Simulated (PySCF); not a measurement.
# C3H8N2Si: the cost of one run

The runs use PySCF 2.14.0, with density-fitted response routines of our own; the level of theory stands in each step. All values are computed, except where a source is named. Atoms count from 0, in the outputs and in this text.

## Step 1: The molecule as given

14 atoms, charge 0, multiplicity 1; geometry from: GFN2-xTB. The atoms were then displaced at random by about 0.01 Å, so the start is not that level's minimum.

Bonds of the start (Å): C0–C1 1.31, C1–C2 1.44, C2–N3 1.30, N3–Si4 1.69, Si4–N5 1.74, C0–H6 1.10, C0–H7 1.09, C1–H8 1.09, C2–H9 1.11, Si4–H10 1.48, Si4–H11 1.45, N5–H12 1.02, N5–H13 0.99.

## Step 2: Optimising the geometry at PBE0-D3(BJ)/def2-SVP

What the job is given:

```
{"job": {"xc": "PBE0", "basis": "def2-SVP", "d3": "d3bj", "grid": 1, "shake": 0.01, "kind": "geom"}, "charge": 0, "multiplicity": 1}
C     -2.423160     0.857660    -0.311240
C     -2.221590    -0.075610     0.579020
C     -0.915010    -0.646860     0.799640
N      0.160410    -0.237610     0.196960
Si     1.773780    -0.730970     0.208510
N      2.590570     0.753240     0.586260
H     -3.412550     1.300080    -0.477070
H     -1.616990     1.270080    -0.917470
H     -3.018880    -0.464520     1.208750
H     -0.868880    -1.456110     1.562540
H      2.216560    -1.682860     1.245060
H      1.972070    -1.278830    -1.122680
H      2.176560     1.610950     0.209230
H      3.579950     0.766280     0.504750
```

Command:

```console
$ OMP_NUM_THREADS=1 python probes_run.py task.json out
```

One launch serves the whole session: the jobs run in the order shown.

**Question.** How long does this first job take on 1 thread of Arm Neoverse V1, shared host, and how much memory does it need?

About 1.7 min, with a peak of 0.53 GiB.
